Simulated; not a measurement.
# C2H8AlN: the cost of one run

Computed with an electronic-structure code, Gaussian basis. Level: PBE0-D4, def2-SVP first, then def2-TZVP.

114 further runs of the same task are left out: 114 set aside as unsound or not needed. Runs told in other sessions of the task aren't counted.

### 1 The system as given

The guess: 12 atoms, charge 0, spin multiplicity 1.

Atoms are counted from 1 here; the program's logs count them from 0.

Bond lengths: Al1–N2 2.030 Å, Al1–H4 1.667 Å, Al1–C5 2.021 Å, N2–C3 1.460 Å, N2–H4 1.230 Å, N2–H6 1.019 Å, C3–H7 1.088 Å, C3–H8 1.091 Å, C3–H9 1.094 Å, C5–H10 1.101 Å, C5–H11 1.102 Å, C5–H12 1.101 Å. Angles: N2–Al1–H4 37.3°, N2–Al1–C5 99.4°, H4–Al1–C5 113.5°, Al1–N2–C3 135.8°, Al1–N2–H4 55.2°, Al1–N2–H6 114.7°, C3–N2–H4 120.0°, C3–N2–H6 109.3°, H4–N2–H6 102.0°, N2–C3–H7 107.9°, N2–C3–H8 109.9°, N2–C3–H9 112.4°, H7–C3–H8 108.5°, H7–C3–H9 109.3°, H8–C3–H9 108.7°, Al1–H4–N2 87.6°, Al1–C5–H10 115.5°, Al1–C5–H11 113.2° and more.

As a file:

```mol
C2H8AlN
  3D, bonds by distance, orders not assigned

 12 12  0  0  0  0  0  0  0  0999 V2000
   -1.7211   -0.1910   -0.4623 Al  0  0
   -0.3878   -0.5102    1.0342 N   0  0
    1.0615   -0.4180    1.1811 C   0  0
   -0.8798   -1.3920    0.3316 H   0  0
   -0.5694    0.9167   -1.7000 C   0  0
   -0.8070   -0.7053    1.9428 H   0  0
    1.4880   -0.2551    0.1939 H   0  0
    1.3180    0.4321    1.8143 H   0  0
    1.4941   -1.3236    1.6163 H   0  0
   -0.1175    1.8147   -1.2505 H   0  0
    0.2681    0.3498   -2.1380 H   0  0
   -1.1470    1.2819   -2.5634 H   0  0
  1  2  8  0
  1  4  8  0
  1  5  8  0
  2  3  8  0
  2  4  8  0
  2  6  8  0
  3  7  8  0
  3  8  8  0
  3  9  8  0
  5 10  8  0
  5 11  8  0
  5 12  8  0
M  END
```

Distances that are to change: N2–H4 1.23 Å, Al1–N2 2.03 Å, Al1–H4 1.67 Å.

### 2 Constrained relaxation of the guess

Input file hold/in.yaml:

```yaml
crystal:
  periodic: [false, false, false]
  atoms:
    - {symbol: Al, position_ang: [-1.721100, -0.191000, -0.462300]}
    - {symbol: N, position_ang: [-0.387800, -0.510200, 1.034200]}
    - {symbol: C, position_ang: [1.061500, -0.418000, 1.181100]}
    - {symbol: H, position_ang: [-0.879800, -1.392000, 0.331600]}
    - {symbol: C, position_ang: [-0.569400, 0.916700, -1.700000]}
    - {symbol: H, position_ang: [-0.807000, -0.705300, 1.942800]}
    - {symbol: H, position_ang: [1.488000, -0.255100, 0.193900]}
    - {symbol: H, position_ang: [1.318000, 0.432100, 1.814300]}
    - {symbol: H, position_ang: [1.494100, -1.323600, 1.616300]}
    - {symbol: H, position_ang: [-0.117500, 1.814700, -1.250500]}
    - {symbol: H, position_ang: [0.268100, 0.349800, -2.138000]}
    - {symbol: H, position_ang: [-1.147000, 1.281900, -2.563400]}
basis:
  gaussian: {orbitals: def2-SVP}
hamiltonian: {xc: pbe0, dispersion: d4}
relax: {f_tol: 0.04, max_steps: 150, escape_saddle: false, constraints: [{distance: [1, 3]}, {distance: [0, 1]}, {distance: [0, 3]}]}
```

Run with:

```sh
> dft run in.yaml --threads 4 --pin off --events-out ev --progress --plain --max-ram 9574MiB
```

**Question.** How long does this run take on 4 threads of Arm Neoverse V2, shared host?

About 5.5 s.
